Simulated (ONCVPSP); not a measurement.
# How the dvloc0 shapes an ONCV potential for Ba

Aim: generate and test one potential in full, then change the dvloc0 and see what happens to hardness, ghosts and transferability.

Program: ONCVPSP 4.0.1. Reference atom: PBE, scalar-relativistic, spherical and spin-unpolarised. All values are calculated.

### 1 The design

Typed settings, in words:

```json
{
 "element": "barium (Ba, Z = 56)",
 "type": "optimised norm-conserving Vanderbilt (ONCV)",
 "frozen core": "[Kr] 4d10",
 "valence charge": "10",
 "reference configuration": "5s2 5p6 (charge +2)",
 "partial waves": "5s: rc 1.80 bohr, ncon 4, nbas 8, qcut 3.3 1/bohr, 2 projectors, debl 2.5 Ha; 5p: rc 2.60 bohr, ncon 5, nbas 8, qcut 4.7 1/bohr, 1 projector; d scattering state at 0.23 Ha: rc 2.20 bohr, ncon 4, nbas 8, qcut 5 1/bohr, 3 projectors, debl 1.5 Ha",
 "local potential": "polynomial inside 1.25 bohr (lpopt 5, dvloc0 2 Ha)",
 "core correction": "Teter function, fcfact 5.75, rcfact 1.55"
}
```

### 2 Generation of the first potential

Ba.dat reads:

```
# ATOM AND REFERENCE CONFIGURATION
# atsym  z   nc   nv     iexc    psfile
  Ba 56.00    9    2        4      upf
#
#   n    l    f
    1    0    2.00
    2    0    2.00
    2    1    6.00
    3    0    2.00
    3    1    6.00
    3    2   10.00
    4    0    2.00
    4    1    6.00
    4    2   10.00
    5    0    2.00
    5    1    6.00
#
# PSEUDOPOTENTIAL AND OPTIMIZATION
# lmax
    2
#
#   l,   rc,      ep,       ncon, nbas, qcut
    0    1.80    0.00    4    8    3.30
    1    2.60    0.00    5    8    4.70
    2    2.20    0.23    4    8    5.00
#
# LOCAL POTENTIAL
# lloc, lpopt,  rc(5),   dvloc0
    4    5    1.25    2.00
#
# VANDERBILT-KLEINMAN-BYLANDER PROJECTORs
# l, nproj, debl
    0    2    2.50
    1    1    0.50
    2    3    1.50
#
# MODEL CORE CHARGE
# icmod, fcfact, rcfact
    3    5.75    1.55
#
# LOG DERIVATIVE ANALYSIS
# epsh1, epsh2, depsh
   -3.00    5.00    0.02
#
# OUTPUT GRID
# rlmax, drl
    6.00    0.01
#
# TEST CONFIGURATIONS
# ncnf
    4
# nvcnf
#   n    l    f
    3
    5    0    2.00
    5    1    6.00
    6    0    2.00
#
    3
    5    0    2.00
    5    1    6.00
    6    0    1.00
#
    3
    5    0    2.00
    5    1    6.00
    6    0    1.50
#
    4
    5    0    2.00
    5    1    6.00
    5    2    1.00
    6    0    1.00
#
```

Launch:

```console
$ oncvpsp.x < Ba.dat > Ba.out
```

Output in Ba.out (without the consistency checks and plot data):

```text
ONCVPSP  (Optimized Norm-Conservinng Vanderbilt PSeudopotential)
scalar-relativistic version 4.0.1

#   n    l    f        energy (Ha)
    1    0    2.00    -1.3697544E+03
    2    0    2.00    -2.1689093E+02
    2    1    6.00    -1.9452952E+02
    3    0    2.00    -4.6146013E+01
    3    1    6.00    -3.8978188E+01
    3    2   10.00    -2.8571180E+01
    4    0    2.00    -9.4225409E+00
    4    1    6.00    -7.1106481E+00
    4    2   10.00    -3.7543009E+00
    5    0    2.00    -1.6898046E+00
    5    1    6.00    -1.1358191E+00

Reference configufation results
  iterations    21
  all-electron total energy (Ha)   -8.13500083D+03

Begin loop to  construct optimized pseudo wave functions
and semi-local pseudopoentials for all angular momenta

   Wellstate for l =  0  n =  7
     eigenvalue =   0.8102
     asymptotic potential =   1.3102
     half-point radius =  3.8038

Calculating optimized projector #   1

 for l=   0

    Fraction of norm inside rc  0.657883
    Optimizing pswf for qcut=   3.30 a_B^-1,  ecut=   5.45 Ha
    Residual kinetic energy error=  3.04D-02 Ha

    Energy error per electron        Cutoff
         Ha          eV             Ha
         0.01000     0.27211       13.19
         0.00100     0.02721       48.56
         0.00010     0.00272       57.41
         0.00001     0.00027       78.06

Calculating optimized projector #   2

 for l=   0

    Fraction of norm inside rc  0.060789
    Optimizing pswf for qcut=   3.30 a_B^-1,  ecut=   5.45 Ha
    Residual kinetic energy error=  3.42D-02 Ha

    Energy error per electron        Cutoff
         Ha          eV             Ha
         0.01000     0.27211        7.28
         0.00100     0.02721       20.89
         0.00010     0.00272       51.32
         0.00001     0.00027       60.73

Calculating optimized projector #   1

 for l=   1

    Fraction of norm inside rc  0.866405
    Optimizing pswf for qcut=   4.70 a_B^-1,  ecut=  11.04 Ha
    Residual kinetic energy error=  9.32D-05 Ha

    Energy error per electron        Cutoff
         Ha          eV             Ha
         0.01000     0.27211        3.57
         0.00100     0.02721        8.44
         0.00010     0.00272       11.56
         0.00001     0.00027       26.71

WARNING wellstate: moderately localized bound state found for n= 5 l=  2
WARNING scattering state with energy  0.05000000
WARNING will be used for the first projector

   Wellstate for l =  2  n =  6
     eigenvalue =   0.0500
     asymptotic potential =   0.5500
     half-point radius =  5.6965

   Wellstate for l =  2  n =  7
     eigenvalue =   1.5500
     asymptotic potential =   2.0500
     half-point radius =  4.1735

   Wellstate for l =  2  n =  8
     eigenvalue =   3.0500
     asymptotic potential =   3.5500
     half-point radius =  4.1920

Calculating optimized projector #   1

 for l=   2

    Fraction of norm inside rc  0.158865
    Optimizing pswf for qcut=   5.01 a_B^-1,  ecut=  12.53 Ha
    Residual kinetic energy error=  9.18D-06 Ha

    Energy error per electron        Cutoff
         Ha          eV             Ha
         0.01000     0.27211        3.79
         0.00100     0.02721        5.26
         0.00010     0.00272        8.50
         0.00001     0.00027       12.41

Calculating optimized projector #   2

 for l=   2

    Fraction of norm inside rc  0.111500
    Optimizing pswf for qcut=   5.01 a_B^-1,  ecut=  12.53 Ha
    Residual kinetic energy error=  4.96D-05 Ha

    Energy error per electron        Cutoff
         Ha          eV             Ha
         0.01000     0.27211        5.18
         0.00100     0.02721        6.31
         0.00010     0.00272       10.68
         0.00001     0.00027       39.44

Calculating optimized projector #   3

 for l=   2

    Fraction of norm inside rc  0.088743
    Optimizing pswf for qcut=   5.01 a_B^-1,  ecut=  12.53 Ha
    Residual kinetic energy error=  1.15D-03 Ha

    Energy error per electron        Cutoff
         Ha          eV             Ha
         0.01000     0.27211        6.84
         0.00100     0.02721       16.25
         0.00010     0.00272       68.87
         0.00001     0.00027       80.71

Construct Vanderbilt / Kleinmman-Bylander projectors

B matrix Hermiticity error, ll=   0
   1   2   -2.2351E-04

  Orthonormal projector coefficients  1.2379E+01  2.9912E+00

B matrix Hermiticity error, ll=   2
   1   2    6.8985E-05
   1   3   -1.1366E-04
   2   3    7.6823E-05

  Orthonormal projector coefficients  1.1224E+01  3.8678E+00  4.6863E-01

Model core correction analysis
  based on d2Exc/dn_idn_j

d2excae - all-electron derivatives

   -2.605576D-02   -2.291717D-02
   -2.291706D-02   -2.340310D-02

d2excps - pseudofunction derivatives with no core correction

   -3.320428D-02   -2.662402D-02
   -2.662491D-02   -2.536360D-02

rms 2nd derivative error    4.539654E-03

rmatch, rhocmatch    1.2740    2.6787

Teter function model core charge with specified parameters

d2excps - pseudofunction derivatives with core correction

   -1.965662D-02   -1.793387D-02
   -1.793378D-02   -1.880273D-02

rms 2nd derivative error    5.286275E-03

Pseudoatom total energy  -25.386280

Diagnostic tests using Vanderbilt-Kleinman-Bylander pseudopotentials
  1 or more projectors used as specified by nproj input data

   l    rcore       rmatch      e in        delta e   norm test  slope test

   0   1.8024308   1.8571565  -1.6898046  -0.0000090   1.0000361   1.0000497
   0   1.8024308   1.8571565   0.8101954   0.0000130   1.0002448   1.0002448

   1   2.6117609   2.6910596  -1.1358191  -0.0000010   0.9999975   1.0000017

   2   2.2089707   2.2760398   0.0500000   0.0000042   1.0001301   1.0001301
   2   2.2089707   2.2760398   1.5500000   0.0000047   1.0002341   1.0002341
   2   2.2089707   2.2760398   3.0500000   0.0000754   1.0002650   1.0002650

 Testing for bound ghosts
   n   l    E NL Schr. Eq   E Basis Diag.   E Cutoff

   1   0       -1.689814       -1.689748     80.67

   2   1       -1.135820       -1.135817     32.78

   3   2       -0.474467       -0.470345     91.10

 Testing for highly-localized positive-energy ghosts
       l    <radius>/rc     E Basis Diag.   E Cutoff

       0        0.224256       -0.802064     80.67  WARNING - GHOST(+)

       1        0.950478       -0.374239     32.78  WARNING - GHOST(+)

Test configuration 0

   n   l     f        eae           eps        diff
   1   0  2.0000-1369.75439333
   2   0  2.0000 -216.89093282
   2   1  6.0000 -194.52951872
   3   0  2.0000  -46.14601288
   3   1  6.0000  -38.97818831
   3   2 10.0000  -28.57117975
   4   0  2.0000   -9.42254091
   4   1  6.0000   -7.11064805
   4   2 10.0000   -3.75430092
   5   0  2.0000   -1.68980461   -1.68981362   -9.00D-06
   5   1  6.0000   -1.13581909   -1.13582007   -9.84D-07

    Total energies and differences
      AE_ref= -8.13500083D+03  AE_tst= -8.13500083D+03  dif=  0.00D+00
      PS_ref= -2.53862802D+01  PS_tst= -2.53862802D+01  dif=  7.11D-15
      PSP excitation error= -7.11D-15

Test configuration 1

   n   l     f        eae           eps        diff
   1   0  2.0000-1369.29264064
   2   0  2.0000 -216.42985192
   2   1  6.0000 -194.06843521
   3   0  2.0000  -45.68531165
   3   1  6.0000  -38.51749017
   3   2 10.0000  -28.11043303
   4   0  2.0000   -8.96320065
   4   1  6.0000   -6.65153335
   4   2 10.0000   -3.29572544
   5   0  2.0000   -1.23751751   -1.23779205   -2.75D-04
   5   1  6.0000   -0.68855370   -0.68900434   -4.51D-04
   6   0  2.0000   -0.11870029   -0.11835983    3.40D-04

    Total energies and differences
      AE_ref= -8.13500083D+03  AE_tst= -8.13556470D+03  dif= -5.64D-01
      PS_ref= -2.53862802D+01  PS_tst= -2.59493181D+01  dif= -5.63D-01
      PSP excitation error= -8.28D-04

Test configuration 2

   n   l     f        eae           eps        diff
   1   0  2.0000-1369.50398918
   2   0  2.0000 -216.64096746
   2   1  6.0000 -194.27955283
   3   0  2.0000  -45.89629567
   3   1  6.0000  -38.72847327
   3   2 10.0000  -28.32143240
   4   0  2.0000   -9.17372085
   4   1  6.0000   -6.86197691
   4   2 10.0000   -3.50598332
   5   0  2.0000   -1.44575548   -1.44586731   -1.12D-04
   5   1  6.0000   -0.89524465   -0.89541414   -1.69D-04
   6   0  1.0000   -0.27872394   -0.27822363    5.00D-04

    Total energies and differences
      AE_ref= -8.13500083D+03  AE_tst= -8.13536764D+03  dif= -3.67D-01
      PS_ref= -2.53862802D+01  PS_tst= -2.57526744D+01  dif= -3.66D-01
      PSP excitation error= -4.13D-04

Test configuration 3

   n   l     f        eae           eps        diff
   1   0  2.0000-1369.39297433
   2   0  2.0000 -216.53009471
   2   1  6.0000 -194.16867885
   3   0  2.0000  -45.78550340
   3   1  6.0000  -38.61768157
   3   2 10.0000  -28.21063070
   4   0  2.0000   -9.06321213
   4   1  6.0000   -6.75151500
   4   2 10.0000   -3.39563435
   5   0  2.0000   -1.33665232   -1.33684326   -1.91D-04
   5   1  6.0000   -0.78710384   -0.78740943   -3.06D-04
   6   0  1.5000   -0.19627931   -0.19583366    4.46D-04

    Total energies and differences
      AE_ref= -8.13500083D+03  AE_tst= -8.13548619D+03  dif= -4.85D-01
      PS_ref= -2.53862802D+01  PS_tst= -2.58709996D+01  dif= -4.85D-01
      PSP excitation error= -6.38D-04

Test configuration 4

psatom: WARNING lschvkbb convergence error n,l,iter=   3   2  52
ea(ii),et,emin,emax -5.965895E-02 -5.369306E-02 -5.369306E-02 -5.369306E-02
run_config: WARNING for fully non-local PS atom, stg. 2
 WARNING no output for configuration 5
```

Wall time 3.3 s (1 thread, shared host).

The projector energies used in the d channel were 0.050, 1.550, 3.050 Ha; the program set a typed value aside.

All-electron and pseudo partial waves u(r) = r·R(r), from the program's wave files:

```
r (bohr)    5s AE   5s PS
   0.130   0.0304  0.0681
   0.260   0.2677  0.1304
   0.390  -0.2354  0.1941
   0.520  -0.4940  0.2723
   0.650  -0.3674  0.3664
   0.780  -0.0476  0.4630
   0.910   0.2958  0.5517
   1.040   0.5775  0.6380
   1.170   0.7716  0.7324
   1.300   0.8826  0.8274
   1.430   0.9258  0.8948
   1.560   0.9184  0.9103
   1.690   0.8763  0.8758
   1.820   0.8125  0.8125
   1.950   0.7371  0.7370
   2.080   0.6573  0.6572
   2.210   0.5781  0.5781
   2.340   0.5028  0.5028
   2.470   0.4333  0.4333
   2.600   0.3705  0.3705
   2.730   0.3149  0.3149
   2.860   0.2661  0.2661
   2.990   0.2239  0.2239
   3.120   0.1877  0.1877
   3.250   0.1568  0.1567
   3.380   0.1305  0.1305
```

Densities times 4π (e/bohr³); a dash where the program caps the true core:

| r (bohr) | pseudo valence | true core | model core |
| --- | --- | --- | --- |
| 0.130 | 0.581 | – | 15.19 |
| 0.390 | 0.7896 | – | 13.61 |
| 0.650 | 1.418 | – | 10.9 |
| 0.910 | 2.064 | – | 7.757 |
| 1.170 | 2.479 | 5.04 | 4.869 |
| 1.430 | 2.508 | 1.037 | 2.659 |
| 1.690 | 1.965 | 0.2145 | 1.238 |
| 1.950 | 1.266 | 0.04524 | 0.4744 |
| 2.210 | 0.7216 | 0.009709 | 0.1408 |
| 2.470 | 0.3838 | 0.002114 | 0.02833 |
| 2.730 | 0.1966 | 0.0004654 | 0.002532 |
| 2.990 | 0.09856 | 0.0001034 | 1.291e-05 |
| 3.250 | 0.04874 | 2.318e-05 | 0.0003205 |

### 3 Transferability, from the output's test configurations

1 test gave no usable energy difference (5s2 5p6 5d1 6s1).

Excitation and ionisation energies from 5s2 5p6, with the error of the potential.

| valence configuration | charge | ΔE all-electron (eV) | error AE − PS (meV) |
| --- | --- | --- | --- |
| 5s2 5p6 6s2 | 0 | -15.344 | -23 |
| 5s2 5p6 6s1 | +1 | -9.981 | -11 |
| 5s2 5p6 6s1.5 | +0.5 | -13.207 | -17 |

(Part 1 of 3 ends here.)
